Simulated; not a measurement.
# BeSe3: one candidate of a structure search

Where does this trial cell of BeSe3 go when cell and atoms are let free, and does the end survive a random kick?

Program: an electronic-structure code. Level of theory: DFT PBE, scalar-relativistic, plane waves, PAW. These are calculated values, not measurements.

## 1. The structure to begin with

The structure is hexagonal, space group P6/mmm (No. 191). The conventional cell has a = 4.550 Å, b = 4.550 Å, c = 5.762 Å, α = 90.00°, β = 90.00°, γ = 120.00°. Be (site symmetry 6/mmm) is surrounded by 8 Se at 2.63 to 2.88 Å. Around Se (site symmetry -6m2) lie 3 Se at 2.63 Å and 3 Be at 2.63 Å. Se (site symmetry 6/mmm) has 2 Be at 2.88 Å as nearest neighbours.

Coordinates:

```cif
data_structure
_symmetry_space_group_name_H-M 'P 1'
_symmetry_Int_Tables_number 1
_cell_length_a 4.5503
_cell_length_b 4.5503
_cell_length_c 5.7618
_cell_angle_alpha 90.000
_cell_angle_beta 90.000
_cell_angle_gamma 120.000
_cell_volume 103.32
loop_
_atom_site_label
_atom_site_type_symbol
_atom_site_fract_x
_atom_site_fract_y
_atom_site_fract_z
_atom_site_occupancy
Be1 Be 0.00000 0.00000 0.50000 1
Se1 Se 0.33333 0.66667 0.50000 1
Se2 Se 0.66667 0.33333 0.50000 1
Se3 Se 0.00000 0.00000 0.00000 1
```

A structure generator made this guess: random cell by space group and Wyckoff sites (P6/mmm, No. 191). Its size is a rough estimate.

## 2. Probe: one point on a coarse mesh

Input file input.yaml:

```yaml
crystal:
  lattice:
    - [4.55031321, 0.0, 0.0]
    - [-2.27515661, 3.94068684, 0.0]
    - [0.0, 0.0, 5.76175423]
  atoms:
    - { symbol: Be, position: [0.0, 0.0, 0.5] }
    - { symbol: Se, position: [0.33333333, 0.66666667, 0.5] }
    - { symbol: Se, position: [0.66666667, 0.33333333, 0.5] }
    - { symbol: Se, position: [0.0, 0.0, 0.0] }
basis:
  ecutwfc: 420
kpoints:
  mp_grid: { grid: [6, 6, 4] }
hamiltonian:
  xc: pbe
scf:
  occupations: { method: gaussian, width: 0.1 }
  lower_state_search: "off"
output:
  forces: true
  stress: true
  eigenvalues: true
```

Launch:

```console
$ dft run input.yaml --threads 1 --pin off --max-ram 2560MiB --backend cpu --events-out ev --progress --plain --runs-dir out
```

Log, cut to the lines that bear on the results:

```text
[...]
SCF converged after 8 iterations
Free energy (F): -16496.875073 eV
[...]
E sigma→0 (E₀):  -16496.858750 eV
Entropy (-TS):   -0.032647 eV (-8.162 meV/atom)
Fermi energy:    5.026021 eV
[...]
--- Forces (eV/Å), atoms counted from 1 ---
  atom   1  Be    -0.00000000     0.00000000     0.00000000
  atom   2  Se    -0.00000000     0.00000000     0.00000000
  atom   3  Se    -0.00000000     0.00000000    -0.00000000
  atom   4  Se    -0.00000000     0.00000000     0.00000000
[...]
--- Stress (GPa, compression-positive) ---
        0.696932      -0.000000       0.000000
        0.000000       0.696932      -0.000000
        0.000000      -0.000000      -9.454779
  P = ⅓ Tr σ = -2.6870 GPa (-26.870 kbar)
--- Band table (eV; the first three rows and the last of 21) ---
[...]
```

It took 3.2 s on 1 thread of Arm Neoverse V2, shared host; peak memory 0.35 GiB.

The probe gives pressure -2.7 GPa, largest force 0.00 eV/Å, gap on this mesh none (metal). A cheap, loose relaxation comes first.

## 3. Rough relaxation on the coarse mesh

input.yaml: that of step 2 with these lines changed.

```diff
@@ -23 +23,6 @@
   eigenvalues: true
+relax:
+  adjacent_minimum: "off"
+  f_tol: 0.04
+  max_steps: 70
+  cell: { stress_tol: 0.4 }
```

Launch:

```console
$ dft run input.yaml --threads 1 --pin off --max-ram 2560MiB --backend cpu --events-out ev --progress --plain --runs-dir out
```

Log:

```text
Warning: RAYON_NUM_THREADS=1 ignored (pool sized by the plan → 1); use --threads N
Engine: dft, aarch64-unknown-linux-gnu
Pseudopotentials: kind: paw
Pseudopotential: Be, paw, valence charge 2, recommended cutoff 420 eV (normal), Be.paw
Pseudopotential: Se, paw, valence charge 16, recommended cutoff 420 eV (normal), Se.paw
Functional definition: PBE
  parameter kappa = 0.804
  parameter beta = 0.06672455060314922
  exchange = pbe_x(kappa = kappa, mu = beta*pi^2/3)
  correlation = pbe_c(beta = beta)
Crystal: 4 atoms, lattice volume = 103.316 Å³
Basis set: ecut = 420 eV, 2029 PW (Γ), exchange–correlation on 64×64×80 points (8 copies of the dense FFT grid, shifted against one another)
Bands: 30, of which v1, the nominal top of the filled ones, is band 25 counted from 1 (24 counted from 0)
Symmetry: 24 space group operations
Space group: P6/mmm (ITA 191), of the structure as read, at distance tolerance 4.7e-5 Å
k-points: 21 of 144
Non-local potential: Be, projectors of the file, l = 0: 2, l = 1: 2, l = 2: 1
Non-local potential: Se, projectors of the file, l = 0: 2, l = 1: 2, l = 2: 3, l = 3: 1
PAW form: soft (Blöchl's): semilocal exchange-correlation on the pseudo side does not see the compensation charge
PAW one-centre angular grid: Be, 110 points (default); XC on 64 Gauss nodes
PAW one-centre angular grid: Se, 590 points (default); XC on 64 Gauss nodes
Initial density: superposition of atomic densities (neutral atoms: chi_scale 0, normalization atom), corrected by the library's trained network
Initial wavefunctions: pseudopotential atomic-orbital guess
Functional: x = pbe(κ = 0.804, μ = 0.2195149727645171), c = pbe(β = 0.06672455060314922)
SCF iter   1: F=—  HF=-16496.876558 eV  |F-HF|=—  |Δ(HF+E_count)|=         —  Δρ=3.14e-3  dr2=8.73e-3  ethr=1.77e-3  ⟨swp⟩=6.0  Hψ=2611  notcnv=0
preconditioner: auto → LDOS  [metal: Δε(μ)=0.029 eV  Ē_g=8.606 eV  σ=0.100 eV  W_gap=0.16  n_scr=22 (ndim 8)  ℏωp=16.3 eV  f_vac=0.118  D(μ)=6.38/eV (n_scr^D=60)  β→1.0]
SCF iter   2: F=—  HF=-16496.875864 eV  |F-HF|=—  |Δ(HF+E_count)|=   6.94e-4  Δρ=1.43e-3  dr2=3.71e-3  ethr=1.75e-5  ⟨swp⟩=2.0  Hψ=1027  notcnv=0
SCF iter   3: F=—  HF=-16496.875127 eV  |F-HF|=—  |Δ(HF+E_count)|=   7.37e-4  Δρ=3.48e-4  dr2=2.89e-4  ethr=7.41e-6  ⟨swp⟩=2.0  Hψ=786  notcnv=0
SCF iter   4: F=—  HF=-16496.875096 eV  |F-HF|=—  |Δ(HF+E_count)|=   3.12e-5  Δρ=1.25e-4  dr2=2.61e-5  ethr=5.78e-7  ⟨swp⟩=2.0  Hψ=920  notcnv=0
SCF iter   5: F=—  HF=-16496.875073 eV  |F-HF|=—  |Δ(HF+E_count)|=   2.30e-5  Δρ=3.46e-5  dr2=1.77e-6  ethr=5.21e-8  ⟨swp⟩=2.0  Hψ=1105  notcnv=0
SCF iter   6: F=—  HF=-16496.875073 eV  |F-HF|=—  |Δ(HF+E_count)|=   2.05e-7  Δρ=2.21e-5  dr2=1.65e-6  ethr=3.53e-9  ⟨swp⟩=2.0  Hψ=944  notcnv=0
SCF iter   7: F=—  HF=-16496.875073 eV  |F-HF|=—  |Δ(HF+E_count)|=   2.08e-7  Δρ=9.60e-6  dr2=2.94e-7  ethr=3.31e-9  ⟨swp⟩=1.3  Hψ=638  notcnv=0
SCF iter   8: F=-16496.875073 eV  HF=-16496.875073 eV  |F-HF|=2.00e-8  |Δ(HF+E_count)|=   2.51e-8  Δρ=2.58e-6  dr2=1.65e-8  ethr=2.00e-10  ⟨swp⟩=4.5  Hψ=2214  notcnv=0
SCF 1 converged in 8 iterations: F = -16496.875073 eV  dr2 = 1.65e-8
relax step   1: F+E_penalty+E_count = -16496.87507293 eV  Δ(F+E_penalty+E_count) = +0.000e0 eV  max|allowed force component| = 4.626e-18 eV/Å  Δτ_max = 0.0000 Å  P = -2.687 GPa  Ω = 103.316 Å³  (8 SCF iters, dr2 threshold 1.00e-7 eV, accepted)
Crystal: 4 atoms, lattice volume = 98.831 Å³
Basis set: ecut = 420 eV, 1909 PW (Γ), exchange–correlation on 64×64×80 points (8 copies of the dense FFT grid, shifted against one another)
Initial density: handed on by an earlier stage of this run
Initial wavefunctions: those handed on with the density
iter 1 solved again at ethr=5.90e-5 eV; its pass at ethr=3.10e-3 eV (dr2=2.95e-2 eV) is discarded
SCF iter   1: F=—  HF=-16497.193790 eV  |F-HF|=—  |Δ(HF+E_count)|=         —  Δρ=3.21e-3  dr2=2.94e-2  ethr=5.90e-5  ⟨swp⟩=1.4  Hψ=3552  notcnv=0
preconditioner: auto → LDOS  [metal: Δε(μ)=0.085 eV  Ē_g=8.766 eV  σ=0.100 eV  W_gap=0.43  n_scr=22 (ndim 8)  ℏωp=16.7 eV  f_vac=0.102  D(μ)=6.22/eV (n_scr^D=58)  β→1.0]
SCF iter   2: F=—  HF=-16497.191263 eV  |F-HF|=—  |Δ(HF+E_count)|=   2.53e-3  Δρ=1.43e-3  dr2=6.30e-3  ethr=5.89e-5  ⟨swp⟩=1.2  Hψ=637  notcnv=0
SCF iter   3: F=—  HF=-16497.190761 eV  |F-HF|=—  |Δ(HF+E_count)|=   5.02e-4  Δρ=6.37e-4  dr2=1.21e-3  ethr=1.26e-5  ⟨swp⟩=2.4  Hψ=1117  notcnv=0
SCF iter   4: F=—  HF=-16497.190549 eV  |F-HF|=—  |Δ(HF+E_count)|=   2.12e-4  Δρ=1.40e-4  dr2=3.61e-5  ethr=2.42e-6  ⟨swp⟩=2.0  Hψ=1110  notcnv=0
SCF iter   5: F=—  HF=-16497.190525 eV  |F-HF|=—  |Δ(HF+E_count)|=   2.42e-5  Δρ=3.35e-5  dr2=9.13e-7  ethr=7.21e-8  ⟨swp⟩=2.0  Hψ=1157  notcnv=0
SCF iter   6: F=-16497.190526 eV  HF=-16497.190526 eV  |F-HF|=9.93e-9  |Δ(HF+E_count)|=   8.44e-7  Δρ=9.35e-6  dr2=1.04e-7  ethr=8.00e-10  ⟨swp⟩=6.0  Hψ=2881  notcnv=0
SCF 2 converged in 6 iterations: F = -16497.190526 eV  dr2 = 1.04e-7
relax step   2: F+E_penalty+E_count = -16497.19052582 eV  Δ(F+E_penalty+E_count) = -3.155e-1 eV  max|allowed force component| = 1.446e-17 eV/Å  Δτ_max = 0.0000 Å  P = -2.626 GPa  Ω = 98.831 Å³  energy of the carried Pulay correction = +2.284e-4 eV  (6 SCF iters, dr2 threshold 4.00e-7 eV, accepted)
Crystal: 4 atoms, lattice volume = 94.594 Å³
Basis set: ecut = 420 eV, 1847 PW (Γ), exchange–correlation on 64×64×80 points (8 copies of the dense FFT grid, shifted against one another)
iter 1 solved again at ethr=3.04e-5 eV; its pass at ethr=3.10e-3 eV (dr2=1.52e-2 eV) is discarded
SCF iter   1: F=—  HF=-16497.522450 eV  |F-HF|=—  |Δ(HF+E_count)|=         —  Δρ=2.58e-3  dr2=1.53e-2  ethr=3.04e-5  ⟨swp⟩=2.0  Hψ=3968  notcnv=0
preconditioner: auto → LDOS  [metal: Δε(μ)=0.042 eV  Ē_g=8.903 eV  σ=0.100 eV  W_gap=0.23  n_scr=22 (ndim 8)  ℏωp=17.1 eV  f_vac=0.093  D(μ)=6.37/eV (n_scr^D=70)  β→1.0]
SCF iter   2: F=—  HF=-16497.520287 eV  |F-HF|=—  |Δ(HF+E_count)|=   2.16e-3  Δρ=1.10e-3  dr2=2.46e-3  ethr=3.04e-5  ⟨swp⟩=1.9  Hψ=703  notcnv=0
SCF iter   3: F=—  HF=-16497.520282 eV  |F-HF|=—  |Δ(HF+E_count)|=   4.88e-6  Δρ=5.75e-4  dr2=1.08e-3  ethr=4.92e-6  ⟨swp⟩=1.0  Hψ=644  notcnv=0
SCF iter   4: F=—  HF=-16497.520190 eV  |F-HF|=—  |Δ(HF+E_count)|=   9.24e-5  Δρ=1.35e-4  dr2=2.92e-5  ethr=2.16e-6  ⟨swp⟩=2.0  Hψ=1151  notcnv=0
SCF iter   5: F=—  HF=-16497.520150 eV  |F-HF|=—  |Δ(HF+E_count)|=   4.00e-5  Δρ=5.68e-5  dr2=9.11e-6  ethr=5.84e-8  ⟨swp⟩=2.0  Hψ=1158  notcnv=0
SCF iter   6: F=-16497.520149 eV  HF=-16497.520149 eV  |F-HF|=1.53e-7  |Δ(HF+E_count)|=   1.97e-7  Δρ=1.35e-5  dr2=3.20e-7  ethr=8.00e-10  ⟨swp⟩=5.3  Hψ=3224  notcnv=0
SCF 3 converged in 6 iterations: F = -16497.520149 eV  dr2 = 3.20e-7
relax step   3: F+E_penalty+E_count = -16497.52014915 eV  Δ(F+E_penalty+E_count) = -3.296e-1 eV  max|allowed force component| = 2.053e-17 eV/Å  Δτ_max = 0.0000 Å  P = -2.344 GPa  Ω = 94.594 Å³  energy of the carried Pulay correction = +4.538e-4 eV  (6 SCF iters, dr2 threshold 4.00e-7 eV, accepted)
[... 11 lines left out ...]
relax step   4: F+E_penalty+E_count = -16497.84585301 eV  Δ(F+E_penalty+E_count) = -3.257e-1 eV  max|allowed force component| = 4.048e-17 eV/Å  Δτ_max = 0.0000 Å  P = -1.599 GPa  Ω = 90.331 Å³  energy of the carried Pulay correction = +6.921e-4 eV  (6 SCF iters, dr2 threshold 4.00e-7 eV, accepted)
[... 11 lines left out ...]
relax step   5: F+E_penalty+E_count = -16498.12092809 eV  Δ(F+E_penalty+E_count) = -2.751e-1 eV  max|allowed force component| = 3.238e-17 eV/Å  Δτ_max = 0.0000 Å  P = -0.716 GPa  Ω = 86.982 Å³  energy of the carried Pulay correction = +8.806e-4 eV  (6 SCF iters, dr2 threshold 4.00e-7 eV, accepted)
[... 11 lines left out ...]
relax step   6: F+E_penalty+E_count = -16498.29478481 eV  Δ(F+E_penalty+E_count) = -1.739e-1 eV  max|allowed force component| = 5.667e-17 eV/Å  Δτ_max = 0.0000 Å  P = +0.550 GPa  Ω = 84.218 Å³  energy of the carried Pulay correction = +1.035e-3 eV  (6 SCF iters, dr2 threshold 4.00e-7 eV, accepted)
[... 10 lines left out ...]
relax step   7: F+E_penalty+E_count = -16498.31717906 eV  Δ(F+E_penalty+E_count) = -2.239e-2 eV  max|allowed force component| = 3.180e-17 eV/Å  Δτ_max = 0.0000 Å  P = -0.649 GPa  Ω = 86.318 Å³  energy of the carried Pulay correction = +8.690e-4 eV  (6 SCF iters, dr2 threshold 4.00e-7 eV, accepted)
[... 10 lines left out ...]
relax step   8: F+E_penalty+E_count = -16498.32160749 eV  Δ(F+E_penalty+E_count) = -4.428e-3 eV  max|allowed force component| = 3.643e-17 eV/Å  Δτ_max = 0.0000 Å  P = +0.198 GPa  Ω = 84.930 Å³  energy of the carried Pulay correction = +9.683e-4 eV  (5 SCF iters, dr2 threshold 4.00e-7 eV, accepted)
Basis set: ecut = 420 eV, 1659 PW (Γ), exchange–correlation on 72×72×60 points (8 copies of the dense FFT grid, shifted against one another)
Initial wavefunctions: pseudopotential atomic-orbital guess (no wavefunctions were taken with the density)
iter 1 solved again at ethr=1.13e-6 eV; its pass at ethr=3.10e-3 eV (dr2=5.63e-4 eV) is discarded
SCF iter   1: F=—  HF=-16498.315213 eV  |F-HF|=—  |Δ(HF+E_count)|=         —  Δρ=8.18e-4  dr2=1.39e-5  ethr=1.13e-6  ⟨swp⟩=2.2  Hψ=3831  notcnv=0
preconditioner: auto → LDOS  [metal: Δε(μ)=0.050 eV  Ē_g=9.136 eV  σ=0.100 eV  W_gap=0.28  n_scr=20 (ndim 8)  ℏωp=18.0 eV  f_vac=0.042  D(μ)=3.50/eV (n_scr^D=26)  β→1.0]
SCF iter   2: F=—  HF=-16498.321371 eV  |F-HF|=—  |Δ(HF+E_count)|=   6.16e-3  Δρ=2.29e-5  dr2=7.49e-7  ethr=2.78e-8  ⟨swp⟩=3.3  Hψ=1329  notcnv=0
SCF iter   3: F=—  HF=-16498.321369 eV  |F-HF|=—  |Δ(HF+E_count)|=   1.19e-6  Δρ=1.13e-5  dr2=7.71e-8  ethr=1.50e-9  ⟨swp⟩=2.0  Hψ=1158  notcnv=0
SCF iter   4: F=—  HF=-16498.321370 eV  |F-HF|=—  |Δ(HF+E_count)|=   1.30e-7  Δρ=4.37e-6  dr2=2.26e-8  ethr=1.54e-10  ⟨swp⟩=2.0  Hψ=1156  notcnv=0
SCF iter   5: F=—  HF=-16498.321370 eV  |F-HF|=—  |Δ(HF+E_count)|=   1.74e-8  Δρ=1.30e-6  dr2=3.11e-9  ethr=4.52e-11  ⟨swp⟩=2.0  Hψ=806  notcnv=0
SCF iter   6: F=-16498.321370 eV  HF=-16498.321370 eV  |F-HF|=2.91e-11  |Δ(HF+E_count)|=  9.46e-11  Δρ=2.73e-7  dr2=7.93e-11  ethr=5.12e-12  ⟨swp⟩=4.0  Hψ=1974  notcnv=0
SCF 9 converged in 6 iterations: F = -16498.321370 eV  dr2 = 7.93e-11
relax step   9: F+E_penalty+E_count = -16498.32136952 eV  Δ(F+E_penalty+E_count) = +2.380e-4 eV  max|allowed force component| = 3.527e-17 eV/Å  Δτ_max = 0.0000 Å  P = +0.195 GPa  Ω = 84.930 Å³  stress off target by 3.03e-1 GPa  SCF on the basis re-selected at this cell (its energy is not comparable with the rows above)  (6 SCF iters)
basis re-selected at this cell: Δ(F+E_penalty+E_count) = +2.380e-4 eV, ΔP = -0.003 GPa vs the last step (what re-selecting the basis moved, of the pressure what is left beyond the Pulay correction that the steps carried, after the strain that the cell walked since its last selection, with what the two solves' SCF thresholds leave and, on support functions, any second-order correction that the steps lacked; it is no measure of the basis error at this ecutwfc). The dense FFT grid was sized anew with the basis: this SCF ran on 36×36×30 points, the steps before it on 32×32×40, so part of this shift can come from that change (see relax.cell in the input reference). This SCF's stress stands 3.03e-1 GPa from its target on what of the cell is left free (relax.cell.stress_tol is 4.00e-1 GPa) and its largest allowed force component is 3.53e-17 eV/Å (relax.f_tol is 4.00e-2 eV/Å): within both
SCF converged after 6 iterations
Free energy (F): -16498.321370 eV
Harris-Foulkes:  -16498.321370 eV  (|F-HF|=2.91e-11)
Internal energy: -16498.303875 eV  (E = F + TS)
E sigma→0 (E₀):  -16498.312622 eV
Entropy (-TS):   -0.017495 eV (-4.374 meV/atom)
Fermi energy:    7.517632 eV
--- Per-component energies (eV) ---
  E_band       = -1175.351442
  E_kinetic    = 369.691441
  E_local      = -7339.536453  (includes V_loc(G=0)·N_el)
  E_nonlocal   = -1780.161560
  E_hartree    = 3616.708319
  E_xc         = -329.096015
  E_vxc        = -310.997387  (∫ρ·V_xc dr)
  E_paw        = -5794.800606  (= ΣΔE_a)
  E_vpaw       = 652.237120  (= ΣTr[D̂ρ^β])
  E_aug_tail   = -0.001769  (compensation charges beyond the density's cutoff)
  E_ewald      = -5241.107231
  E_smearing   = -0.017495  (= −TS)
  E_closure    = -0.000000  (closes the sum)
  Σ components = -16498.321370   (vs F -16498.321370, Δ=0.00e0)
--- Forces (eV/Å), atoms counted from 1 ---
  atom   1  Be     0.00000000     0.00000000     0.00000000
  atom   2  Se    -0.00000000    -0.00000000    -0.00000000
  atom   3  Se     0.00000000     0.00000000     0.00000000
  atom   4  Se     0.00000000     0.00000000     0.00000000
  max |Σ_I F_I| component: 6.94e-18 eV/Å
--- Stress (GPa, compression-positive) ---
        0.140917       0.000000      -0.000000
        0.000000       0.140917      -0.000000
       -0.000000      -0.000000       0.302951
  P = ⅓ Tr σ = 0.1949 GPa (1.949 kbar)
--- Band table (eV; the first three rows and the last of 21) ---
  k-point 0: bands = ["-40.5346", "-40.5346", "-40.5238", "-40.5238", "-40.3714", "-40.3714", "-40.3659", "-40.3659", "-40.3231", "-40.3106", "-40.0854", "-40.0718", "-40.0718", "-40.0685", "-40.0685", "-7.3743", "-4.6541", "-3.0995", "2.4521", "3.3099", "3.3099", "3.9846", "3.9846", "6.3963", "8.2682", "8.7499", "8.7499", "9.0047", "13.0980", "15.3585"]
  k-point 1: bands = ["-40.5346", "-40.5346", "-40.5238", "-40.5238", "-40.3714", "-40.3714", "-40.3659", "-40.3659", "-40.3231", "-40.3106", "-40.0856", "-40.0718", "-40.0718", "-40.0685", "-40.0685", "-7.1583", "-5.0014", "-3.0571", "2.5697", "3.3848", "3.3848", "4.4337", "4.4337", "5.4333", "7.6321", "7.6321", "7.8121", "10.4134", "14.4839", "14.4839"]
  k-point 2: bands = ["-40.5346", "-40.5346", "-40.5238", "-40.5238", "-40.3714", "-40.3714", "-40.3659", "-40.3659", "-40.3230", "-40.3105", "-40.0859", "-40.0718", "-40.0718", "-40.0685", "-40.0685", "-6.8513", "-5.4362", "-3.0138", "2.8500", "3.4632", "3.4632", "4.5168", "5.4903", "5.4903", "6.0414", "6.0414", "7.4130", "13.3369", "13.5234", "13.5234"]
  k-point 20: bands = ["-40.5408", "-40.5294", "-40.5294", "-40.5176", "-40.3719", "-40.3687", "-40.3687", "-40.3654", "-40.3165", "-40.3165", "-40.0859", "-40.0718", "-40.0718", "-40.0685", "-40.0685", "-5.3129", "-5.3129", "-5.3112", "0.2256", "3.9565", "3.9565", "5.1227", "5.4955", "5.4955", "7.8676", "7.8676", "10.3080", "12.8489", "12.8489", "13.5501"]
--- Relaxed structure (8 steps of the walk, 8 accepted, 1 SCFs on fresh bases) ---
  F+E_penalty+E_count = -16498.32136952 eV   max|allowed force component| = 3.527e-17 eV/Å   (the final SCF, on the basis selected at the relaxed cell)
  cell:  # Å, volume = 84.9305 Å³
    - [4.811698431568152, 3.052575999960365e-9, 1.61861870748777e-33]
    - [-2.4058492184276843, 4.167053075561471, -1.9010685714970088e-33]
    - [2.7590062853781417e-33, -1.596282207968782e-33, 4.235805977669029]
  atoms:
    - { symbol: Be, position: [7.894446968091044e-34, -4.492747892322671e-35, 0.5] }
    - { symbol: Se, position: [0.33333333333333326, 0.6666666666666665, 0.5] }
    - { symbol: Se, position: [0.6666666666666665, 0.3333333333333332, 0.5] }
    - { symbol: Se, position: [-7.342705705372178e-34, 3.805472015582421e-35, -6.588873714519077e-83] }
```

Run time: 32 s. Hardware: 1 thread of Arm Neoverse V2, shared host; peak memory 0.37 GiB.

Step by step:

| step | E - E(step 1) (eV/cell) | largest force component (eV/Å) | pressure (GPa) | volume (Å³) |
| --- | --- | --- | --- | --- |
| 1 | 0.0000 | 0.0000 | -2.69 | 103.32 |
| 2 | -0.3155 | 0.0000 | -2.63 | 98.83 |
| 3 | -0.6451 | 0.0000 | -2.34 | 94.59 |
| 4 | -0.9708 | 0.0000 | -1.60 | 90.33 |
| 5 | -1.2459 | 0.0000 | -0.72 | 86.98 |
| 6 | -1.4197 | 0.0000 | 0.55 | 84.22 |
| 7 | -1.4421 | 0.0000 | -0.65 | 86.32 |
| 8 | -1.4465 | 0.0000 | 0.20 | 84.93 |
| 9 | -1.4463 | 0.0000 | 0.19 | 84.93 |

Step 1 is the start. Step 9 repeats the geometry before it on a plane-wave basis chosen anew for that cell, so its energy need not be comparable with the rows above.

|  | before | after | change |
| --- | --- | --- | --- |
| a (Å) | 4.550 | 4.812 | +5.7 % |
| b (Å) | 4.550 | 4.812 | +5.7 % |
| c (Å) | 5.762 | 4.236 | -26.5 % |
| volume (Å³/atom) | 25.83 | 21.23 | -17.8 % |
| shortest distance (Å) | 2.627 | 2.118 | -19.4 % |
| space group (0.01 Å) | P6/mmm | P6/mmm | same |

The run keeps the 24 symmetry operations of the start, so it could not have lowered the symmetry.

(Continued in part 2 of 3.)
